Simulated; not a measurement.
# LaNb2O2: from a guess to a relaxed structure, part 2 of 2

The task: take a trial cell of LaNb2O2 to zero force and stress.

DFT PBE, scalar-relativistic, plane waves, PAW.

### 4 Relaxation on the finer mesh

The end of the coarse run is made exact in the group found at a tolerance of 0.06 Å and reduced to its primitive cell.

input.yaml

```yaml
crystal:
  lattice:
    - [4.5951092264, 0.0, 0.0]
    - [-2.2975546132, 3.9794813233, 0.0]
    - [0.0, 0.0, 5.8286109261]
  atoms:
    - { symbol: La, position: [0.0, 0.0, 0.0] }
    - { symbol: Nb, position: [0.3333333333, 0.6666666667, 0.5], spin: 0.37 }
    - { symbol: Nb, position: [0.6666666667, 0.3333333333, 0.5], spin: 0.37 }
    - { symbol: O, position: [0.0, 0.0, 0.6189011861] }
    - { symbol: O, position: [0.0, 0.0, 0.3810988139] }
basis:
  ecutwfc: 420
kpoints:
  mp_grid: { grid: [12, 12, 6] }
hamiltonian:
  xc: pbe
scf:
  occupations: { method: gaussian, width: 0.1 }
output:
  forces: true
  stress: true
  eigenvalues: true
  populations: true
magnetization:
  spin_polarized: true
relax:
  adjacent_minimum: "off"
  f_tol: 0.01
  max_steps: 80
  cell: { stress_tol: 0.05 }
```

Run with:

```
> dft run input.yaml --threads 1 --pin off --max-ram 2560MiB --backend cpu --events-out ev --progress --plain --runs-dir out
```

The program printed:

```text
Warning: RAYON_NUM_THREADS=1 ignored (pool sized by the plan → 1); use --threads N
La: projections on atomic orbitals take those of the free atom [Kr 4d10] 4f0 5s2 5p6 5d1 6s2, of charge +0.00 (hamiltonian.pseudopotentials.projection_atoms); the dataset's partial waves leave at most 1.9e-5 of an orbital's norm unspanned inside its sphere
Engine: dft, x86_64-unknown-linux-gnu
Pseudopotentials: kind: paw
Pseudopotential: La, paw, valence charge 11, recommended cutoff 420 eV (normal), La.paw
Pseudopotential: Nb, paw, valence charge 13, recommended cutoff 420 eV (normal), Nb.paw
Pseudopotential: O, paw, valence charge 6, recommended cutoff 420 eV (normal), O.paw
Functional definition: PBE
  parameter kappa = 0.804
  parameter beta = 0.06672455060314922
  exchange = pbe_x(kappa = kappa, mu = beta*pi^2/3)
  correlation = pbe_c(beta = beta)
Crystal: 5 atoms, lattice volume = 106.583 Å³
Basis set: ecut = 420 eV, 2101 PW (Γ), exchange–correlation on 64×64×80 points (8 copies of the dense FFT grid, shifted against one another)
Bands: 30, of which v1, the nominal top of the filled ones, is band 25 counted from 1 (24 counted from 0)
Symmetry: 24 space group operations
Space group: P6/mmm (ITA 191), of the structure as read, at distance tolerance 4.7e-5 Å
Magnetic group: BNS 191.233 (UNI 1463), of the structure as read, at distance tolerance 4.7e-5 Å
k-points: 76 of 864
Non-local potential: La, projectors of the file, l = 0: 3, l = 1: 2, l = 2: 2, l = 3: 3
Non-local potential: Nb, projectors of the file, l = 0: 3, l = 1: 2, l = 2: 2, l = 3: 1
Non-local potential: O, projectors of the file, l = 0: 2, l = 1: 2, l = 2: 1
PAW form: soft (Blöchl's): semilocal exchange-correlation on the pseudo side does not see the compensation charge
PAW one-centre angular grid: La, 590 points (default); XC on 64 Gauss nodes
PAW one-centre angular grid: Nb, 590 points (default); XC on 64 Gauss nodes
PAW one-centre angular grid: O, 110 points (default); XC on 64 Gauss nodes
Initial density: superposition of atomic densities (chi_scale 0.1, normalization cell, long waves kept (reshape's long-wave potential 0.09 eV rms))
Starting moments: Σ|m| = 0.74 μB on 2 of 5 sites
Initial wavefunctions: pseudopotential atomic-orbital guess
Functional: x = pbe(κ = 0.804, μ = 0.2195149727645171), c = pbe(β = 0.06672455060314922)
SCF iter   1: F=—  HF=-16497.748976 eV  |F-HF|=—  |Δ(HF+E_count)|=         —  Δρ=1.33e-1 (↑1.33e-1 ↓1.31e-1)  dr2=1.44e2  dr2_m=8.14e-3  M=0.501 μB ∫|m|=0.557 μB  β_m=0.30  ethr=3.10e-3  ⟨swp⟩=5.2  Hψ=16799  notcnv=0
Mixer restart at iter 1: flushing history
preconditioner: auto → Kerker (q_TF=auto, 2.397 Å⁻¹)  [metal: Δε(μ)=0.001 eV  Ē_g=7.129 eV  σ=0.100 eV  W_gap=0.00  n_scr=22 (ndim 8)  ℏωp=20.0 eV  f_vac=0.000  D(μ)=16.14/eV (n_scr^D=248)]
spin=Collinear: Kerker preconditioning applied to the charge; magnetization (m = ρ↑ − ρ↓) channel mixes plain (no charge-response kernel on spin).
SCF iter   2: F=—  HF=-16484.584500 eV  |F-HF|=—  |Δ(HF+E_count)|=    1.32e1  Δρ=3.58e-2 (↑3.58e-2 ↓3.47e-2)  dr2=6.49e0  dr2_m=3.52e-3  M=0.565 μB ∫|m|=0.594 μB  β_m=0.30  ethr=3.10e-3  ⟨swp⟩=8.5  Hψ=21800  notcnv=0  defer=32
SCF iter   3: F=—  HF=-16483.632951 eV  |F-HF|=—  |Δ(HF+E_count)|=   9.52e-1  Δρ=2.70e-2 (↑2.70e-2 ↓2.59e-2)  dr2=3.01e0  dr2_m=2.15e-3  M=0.568 μB ∫|m|=0.597 μB  β_m=0.62  ethr=3.10e-3  ⟨swp⟩=5.1  Hψ=10271  notcnv=0  defer=86
SCF iter   4: F=—  HF=-16482.648699 eV  |F-HF|=—  |Δ(HF+E_count)|=   9.84e-1  Δρ=6.44e-3 (↑6.35e-3 ↓6.44e-3)  dr2=4.37e-1  dr2_m=1.54e-4  M=0.533 μB ∫|m|=0.564 μB  β_m=0.62  ethr=3.10e-3  ⟨swp⟩=7.5  Hψ=14703  notcnv=0  defer=89
SCF iter   5: F=—  HF=-16482.566322 eV  |F-HF|=—  |Δ(HF+E_count)|=   8.24e-2  Δρ=3.37e-3 (↑3.37e-3 ↓3.30e-3)  dr2=8.97e-2  dr2_m=1.07e-4  M=0.513 μB ∫|m|=0.541 μB  β_m=0.81  ethr=8.92e-4  ⟨swp⟩=6.8  Hψ=11706  notcnv=0  defer=90
SCF iter   6: F=—  HF=-16482.554701 eV  |F-HF|=—  |Δ(HF+E_count)|=         —  Δρ=1.44e-3 (↑1.44e-3 ↓1.39e-3)  dr2=5.94e-3  dr2_m=7.67e-4  M=0.419 μB ∫|m|=0.439 μB  β_m=0.81  ethr=1.83e-4  ⟨swp⟩=3.6  Hψ=7844  notcnv=0  defer=68
Mixer restart at iter 6: flushing history
SCF iter   7: F=—  HF=-16482.554113 eV  |F-HF|=—  |Δ(HF+E_count)|=   5.88e-4  Δρ=1.04e-3 (↑7.02e-4 ↓1.04e-3)  dr2=1.16e-3  dr2_m=6.49e-4  M=0.360 μB ∫|m|=0.374 μB  β_m=0.90  ethr=1.21e-5  ⟨swp⟩=3.4  Hψ=9212  notcnv=0  defer=70
SCF iter   8: F=—  HF=-16482.554850 eV  |F-HF|=—  |Δ(HF+E_count)|=   7.37e-4  Δρ=7.47e-4 (↑6.81e-4 ↓7.47e-4)  dr2=2.53e-4  dr2_m=4.71e-4  M=0.303 μB ∫|m|=0.314 μB  β_m=0.57  ethr=2.36e-6  ⟨swp⟩=2.6  Hψ=7940  notcnv=0  defer=63
SCF iter   9: F=—  HF=-16482.555402 eV  |F-HF|=—  |Δ(HF+E_count)|=   5.52e-4  Δρ=5.37e-4 (↑5.37e-4 ↓5.29e-4)  dr2=7.22e-5  dr2_m=2.67e-4  M=0.233 μB ∫|m|=0.240 μB  β_m=0.98  ethr=5.16e-7  ⟨swp⟩=2.3  Hψ=8028  notcnv=0  defer=62
SCF iter  10: F=—  HF=-16482.556030 eV  |F-HF|=—  |Δ(HF+E_count)|=   6.28e-4  Δρ=4.16e-4 (↑4.16e-4 ↓3.45e-4)  dr2=2.25e-4  dr2_m=7.81e-5  M=0.121 μB ∫|m|=0.124 μB  β_m=0.99  ethr=1.47e-7  ⟨swp⟩=3.1  Hψ=9377  notcnv=0  defer=61
SCF iter  11: F=—  HF=-16482.556173 eV  |F-HF|=—  |Δ(HF+E_count)|=   1.43e-4  Δρ=1.87e-4 (↑1.40e-4 ↓1.87e-4)  dr2=9.01e-5  dr2_m=1.63e-5  M=0.054 μB ∫|m|=0.055 μB  β_m=0.99  ethr=1.47e-7  ⟨swp⟩=3.0  Hψ=9167  notcnv=0  defer=59
SCF iter  12: F=—  HF=-16482.555988 eV  |F-HF|=—  |Δ(HF+E_count)|=   1.85e-4  Δρ=6.56e-5 (↑6.12e-5 ↓6.56e-5)  dr2=1.98e-5  dr2_m=2.16e-6  M=0.021 μB ∫|m|=0.021 μB  β_m=1.00  ethr=1.47e-7  ⟨swp⟩=2.3  Hψ=8398  notcnv=0  defer=58
SCF iter  13: F=—  HF=-16482.555991 eV  |F-HF|=—  |Δ(HF+E_count)|=   3.76e-6  Δρ=1.74e-5 (↑1.72e-5 ↓1.74e-5)  dr2=7.36e-7  dr2_m=1.63e-7  M=0.006 μB ∫|m|=0.006 μB  β_m=1.00  ethr=4.03e-8  ⟨swp⟩=2.1  Hψ=7201  notcnv=0  defer=60
SCF iter  14: F=—  HF=-16482.555992 eV  |F-HF|=—  |Δ(HF+E_count)|=   3.78e-7  Δρ=3.27e-6 (↑3.27e-6 ↓2.45e-6)  dr2=2.47e-8  dr2_m=2.96e-9  M=0.000 μB ∫|m|=0.000 μB  β_m=1.00  ethr=1.50e-9  ⟨swp⟩=2.9  Hψ=9682  notcnv=0  defer=60
SCF iter  15: F=—  HF=-16482.555992 eV  |F-HF|=—  |Δ(HF+E_count)|=   1.18e-8  Δρ=1.31e-6 (↑6.86e-7 ↓1.31e-6)  dr2=9.81e-9  dr2_m=2.74e-10  M=0.000 μB ∫|m|=0.000 μB  β_m=1.00  ethr=5.04e-11  ⟨swp⟩=2.1  Hψ=7887  notcnv=0  defer=60
iter 16 did not close the SCF: its close was put off until two iterations running show no level that it waits for move by more than its bar (scf_convergence_deferred on its scf_iter line)
SCF iter  16: F=-16482.555992 eV  HF=-16482.555992 eV  |F-HF|=3.64e-12  |Δ(HF+E_count)|=   1.71e-9  Δρ=2.53e-7 (↑2.53e-7 ↓1.60e-7)  dr2=1.66e-10  dr2_m=1.69e-11  M=0.000 μB ∫|m|=0.000 μB  β_m=1.00  ethr=2.00e-11  ⟨swp⟩=11.1  Hψ=25181  notcnv=0
iter 17 did not close the SCF: its close was put off until two iterations running show no level that it waits for move by more than its bar (scf_convergence_deferred on its scf_iter line)
SCF iter  17: F=-16482.555992 eV  HF=-16482.555992 eV  |F-HF|=2.91e-11  |Δ(HF+E_count)|=  1.93e-10  Δρ=6.54e-8 (↑6.51e-8 ↓6.54e-8)  dr2=3.74e-11  dr2_m=6.72e-13  M=0.000 μB ∫|m|=0.000 μB  β_m=1.00  ethr=1.00e-12  ⟨swp⟩=1.0  Hψ=13079  notcnv=0
SCF iter  18: F=-16482.555992 eV  HF=-16482.555992 eV  |F-HF|=7.28e-12  |Δ(HF+E_count)|=  7.28e-12  Δρ=3.93e-8 (↑3.93e-8 ↓2.92e-8)  dr2=1.72e-11  dr2_m=1.02e-13  M=-0.000 μB ∫|m|=0.000 μB  ethr=1.00e-12  ⟨swp⟩=1.0  Hψ=9761  notcnv=0
the search or the solves at the SCF's close seem to have found levels that the self-consistency loop had missed (the run counts 4). By its estimate they hold under 1e-12 electrons; where the run keeps them, the occupations were computed again with them
WARN: the starting moments were not kept: the SCF closed with an absolute magnetisation of 3.6e-6 μB, where they sum to 0.74 μB in size (2 sites). That is at most 0.1 of that sum. Measured as dr2_m measures the in/out step, that magnetisation stands 1.2e-12 eV from none, at or under the dr2_threshold of 1.0e-7 eV: it is no larger than a step whose dr2_m would equal this threshold. The system may hold no moment; this SCF shows only that its start led to no more than that. To try another start: raise the starting moments (crystal.atoms[].spin, magnetization.per_species, magnetization.initial_magnetization, or on a non-collinear deck that types none of these the spinor_matrix: blocks that start its atoms; where the total moment is fixed, keep their sum and leave initial_magnetization as it is; typed ones take the place of any that the run laid by itself, positive ones on a crystal's lanthanoids without a Hubbard term where scf.initial_density.shell_occupations: [] is typed) or, if the notice of its spin-set hold's release reads "site moments contracting" or "site moments show no strong build", lengthen the hold (scf.mixing.spin_hold: { on: { confirm: 4 } }). Each may lead to a state that holds a moment. A second SCF, from the converged charge density, with the starting moments and any scf.initial_density.shell_occupations laid on it anew, would have followed, and was not run: the deck does not ask for one (magnetization.retry_lost_moments is false, the default). To let it run, set magnetization.retry_lost_moments: true and run the deck again, where that key's refused combinations let it; where memory then withholds it, that run's warning says so.
SCF 1 converged in 18 iterations: F = -16482.555992 eV  dr2 = 1.72e-11
relax step   1: F+E_penalty+E_count = -16482.55599167 eV  Δ(F+E_penalty+E_count) = +0.000e0 eV  max|allowed force component| = 4.401e-2 eV/Å  Δτ_max = 0.0000 Å  P = -0.162 GPa  Ω = 106.583 Å³  (18 SCF iters, dr2 threshold 1.00e-7 eV, accepted)
[... from here on, the SCF cycles and remarks between the steps are left out ...]
relax step   2: F+E_penalty+E_count = -16482.55776479 eV  Δ(F+E_penalty+E_count) = -1.773e-3 eV  max|allowed force component| = 9.785e-4 eV/Å  Δτ_max = 0.0011 Å  P = +0.121 GPa  Ω = 106.025 Å³  energy of the carried Pulay correction = +8.495e-4 eV  (10 SCF iters, dr2 threshold 3.82e-7 eV, accepted)
relax step   3: F+E_penalty+E_count = -16482.55745215 eV  Δ(F+E_penalty+E_count) = +3.126e-4 eV  max|allowed force component| = 5.318e-3 eV/Å  Δτ_max = 0.0004 Å  P = -0.056 GPa  Ω = 106.259 Å³  energy of the carried Pulay correction = +4.934e-4 eV  (10 SCF iters, dr2 threshold 4.69e-8 eV, accepted)
relax step   4: F+E_penalty+E_count = -16482.55756909 eV  Δ(F+E_penalty+E_count) = -1.169e-4 eV  max|allowed force component| = 6.889e-4 eV/Å  Δτ_max = 0.0003 Å  P = +0.000 GPa  Ω = 106.194 Å³  energy of the carried Pulay correction = +5.924e-4 eV  (7 SCF iters, dr2 threshold 2.96e-8 eV, accepted)
relax step   5: F+E_penalty+E_count = -16482.55672415 eV  Δ(F+E_penalty+E_count) = +8.449e-4 eV  max|allowed force component| = 7.810e-4 eV/Å  Δτ_max = 0.0000 Å  P = -0.012 GPa  Ω = 106.194 Å³  stress off target by 7.82e-2 GPa  SCF on the basis re-selected at this cell (its energy is not comparable with the rows above)  (7 SCF iters)
relax step   6: F+E_penalty+E_count = -16482.55669940 eV  Δ(F+E_penalty+E_count) = +2.475e-5 eV  max|allowed force component| = 3.110e-3 eV/Å  Δτ_max = 0.0002 Å  P = -0.002 GPa  Ω = 106.200 Å³  energy of the carried Pulay correction = -3.614e-5 eV  (7 SCF iters, dr2 threshold 1.53e-8 eV, accepted)
relax step   7: F+E_penalty+E_count = -16482.55674801 eV  Δ(F+E_penalty+E_count) = -4.861e-5 eV  max|allowed force component| = 3.127e-3 eV/Å  Δτ_max = 0.0000 Å  P = -0.002 GPa  Ω = 106.200 Å³  stress off target by 6.01e-3 GPa  SCF on the basis re-selected at this cell (its energy is not comparable with the rows above)  (6 SCF iters)
basis re-selected at this cell: Δ(F+E_penalty+E_count) = -4.861e-5 eV, ΔP = +0.000 GPa vs the last step (what re-selecting the basis moved, of the pressure what is left beyond the Pulay correction that the steps carried, after the strain that the cell walked since its last selection, with what the two solves' SCF thresholds leave and, on support functions, any second-order correction that the steps lacked; it is no measure of the basis error at this ecutwfc). This SCF's stress stands 6.01e-3 GPa from its target on what of the cell is left free (relax.cell.stress_tol is 5.00e-2 GPa) and its largest allowed force component is 3.13e-3 eV/Å (relax.f_tol is 1.00e-2 eV/Å): within both
SCF converged after 6 iterations
Magnetization: -0.0000 μB (24.5000 up, 24.5000 down)
Absolute magnetization: 0.0000 μB (∫|ρ↑−ρ↓|, with the PAW one-centre terms)
Spin contamination: 0.0000 ħ² per cell (⟨S²⟩ above its minimum at these occupations)
Per-site moments (μB) at R_I (Å): [(4.226484824936831e-8, 0.9182401496339954), (-3.7768169892088894e-6, 1.091495872235145), (-3.7768169891061706e-6, 1.091495872235145), (-3.251575098561739e-7, 0.5717530891587322), (-3.2515750986441353e-7, 0.5717530891587322)]
Free energy (F): -16482.556748 eV
Harris-Foulkes:  -16482.556748 eV  (|F-HF|=3.64e-11)
Internal energy: -16482.525625 eV  (E = F + TS)
E sigma→0 (E₀):  -16482.541186 eV
Entropy (-TS):   -0.031123 eV (-6.225 meV/atom)
Fermi energy:    10.796991 eV
--- Per-component energies (eV) ---
  E_band       = -383.282447
  E_kinetic    = 1326.300373
  E_local      = -4024.877791  (includes V_loc(G=0)·N_el)
  E_nonlocal   = 440.499499
  E_hartree    = 1490.279886
  E_xc         = -631.748798
  E_vxc        = -753.601922  (∫ρ·V_xc dr)
  E_paw        = -11880.948913  (= ΣΔE_a)
  E_vpaw       = -352.166992  (= ΣTr[D̂ρ^β])
  E_aug_tail   = 0.004650  (compensation charges beyond the density's cutoff)
  E_ewald      = -3202.034530
  E_smearing   = -0.031123  (= −TS)
  E_closure    = 0.000000  (closes the sum)
  Σ components = -16482.556748   (vs F -16482.556748, Δ=0.00e0)
--- Forces (eV/Å), atoms counted from 1 ---
  atom   1  La     0.00000000     0.00000000     0.00000000
  atom   2  Nb     0.00000000     0.00000000     0.00000000
  atom   3  Nb     0.00000000    -0.00000000     0.00000000
  atom   4  O      0.00000000     0.00000000    -0.00312696
  atom   5  O      0.00000000    -0.00000000     0.00312696
  max |Σ_I F_I| component: 1.85e-17 eV/Å
--- Stress (GPa, compression-positive) ---
        0.000628       0.000000       0.000000
       -0.000000       0.000628       0.000000
        0.000000       0.000000      -0.006010
  P = ⅓ Tr σ = -0.0016 GPa (-0.016 kbar)
--- Band table (eV; the first three rows and the last of 152) ---
  k-point 0 ↑: bands = ["-43.7489", "-43.3846", "-22.2172", "-20.2608", "-20.2608", "-19.9170", "-19.5914", "-19.1396", "-19.1396", "-14.5848", "-8.9810", "-5.7218", "-5.7218", "-3.3005", "0.7139", "2.4711", "2.4711", "6.6829", "6.6829", "7.7669", "9.6105", "10.1229", "10.1229", "11.2968", "11.2968", "11.6732", "12.1114", "12.5716", "12.5716", "12.7398"]
[... 3 lines left out ...]
--- Relaxed structure (5 steps of the walk, 5 accepted, 2 SCFs on fresh bases) ---
  F+E_penalty+E_count = -16482.55674801 eV   max|allowed force component| = 3.127e-3 eV/Å   (the final SCF, on the basis selected at the relaxed cell)
  cell:  # Å, volume = 106.1996 Å³
    - [4.5830940774860105, 0.0, 0.0]
    - [-2.2915470387430052, 3.9690758990368917, 0.0]
    - [0.0, 0.0, 5.838141547701147]
  atoms:
    - { symbol: La, position: [2.3380976653506379e-35, 1.794703789331844e-35, 0.0] }
    - { symbol: Nb, position: [0.33333333333333326, 0.6666666666666666, 0.49999999999999994] }
    - { symbol: Nb, position: [0.6666666666666667, 0.33333333333333326, 0.49999999999999994] }
    - { symbol: O, position: [-1.1335735162407947e-35, 1.9459428727025044e-35, 0.6187079898290616] }
    - { symbol: O, position: [-1.431834744292411e-35, -8.77186683549834e-36, 0.3812920101709384] }
--- Löwdin populations: 5 sites ---
  site symbol       q [e]    m [muB]
     0     La     10.6303     0.0000
     1     Nb     12.8752    -0.0000
     2     Nb     12.8752    -0.0000
     3      O      6.2266    -0.0000
     4      O      6.2266    -0.0000
  spilling = 0.003390 (of n_electrons = 49.000000)
```

Run time: 9.1 min. Hardware: 1 thread of Intel Xeon at 2.50GHz (Skylake/Cascade Lake), shared host; peak memory 0.7 GiB.

The steps of the relaxation:

```csv
step,energy from step 1 (eV/cell),largest force component (eV/Å),pressure (GPa),volume (Å³)
1,0.0000,0.0440,-0.16,106.58
2,-0.0018,0.0010,0.12,106.03
3,-0.0015,0.0053,-0.06,106.26
4,-0.0016,0.0007,0.00,106.19
5,-0.0007,0.0008,-0.01,106.19
6,-0.0007,0.0031,0.00,106.20
7,-0.0008,0.0031,0.00,106.20
```

Step 1 is the start. Steps 5, 7 each repeat the geometry before them on a plane-wave basis chosen anew, so the energy can jump there without any move.

|  | before | after | change |
| --- | --- | --- | --- |
| a (Å) | 4.595 | 4.583 | -0.3 % |
| b (Å) | 4.595 | 4.583 | -0.3 % |
| c (Å) | 5.829 | 5.838 | +0.2 % |
| volume (Å³/atom) | 21.32 | 21.24 | -0.4 % |
| shortest distance (Å) | 1.386 | 1.386 | 0.0 % |
| space group (0.01 Å) | P6/mmm | P6/mmm | same |

Forces and stress were held to the start's 24 operations: a distortion of lower symmetry was not tested.

Site by site:

| atom | Löwdin electrons |
| --- | --- |
| La1 | 10.63 |
| Nb2 | 12.88 |
| Nb3 | 12.88 |
| O4 | 6.23 |
| O5 | 6.23 |

The Löwdin counts miss 0.17 of the 49 electrons, which the atomic orbitals do not span, so they are no charges.

### 5 Summary of results

What follows sums up all 2 parts. Changes of volume or cell count from the first structure of part 1.

| quantity | value |
| --- | --- |
| symmetry at the end (tolerance 0.05 Å) | space group P6/mmm (No. 191) |
| conventional cell | a = 4.583 Å, b = 4.583 Å, c = 5.838 Å, α = 90.00°, β = 90.00°, γ = 120.00° |
| volume | 21.24 Å³/atom |
| energy over the elements (uncorrected; H, N, O, F and Cl as molecules) | +0.41 eV/atom |
| gap on the mesh | none (metal) |

In words: The space group P6/mmm (No. 191) is kept, and the volume per atom grows by 13.0 % from the first guess. The formation energy is positive, so the separate elements lie lower. No finished test with a distortion of lower symmetry is shown, so the end may be a saddle point. Spin-orbit coupling is left out for La. Other magnetic orders were not searched.
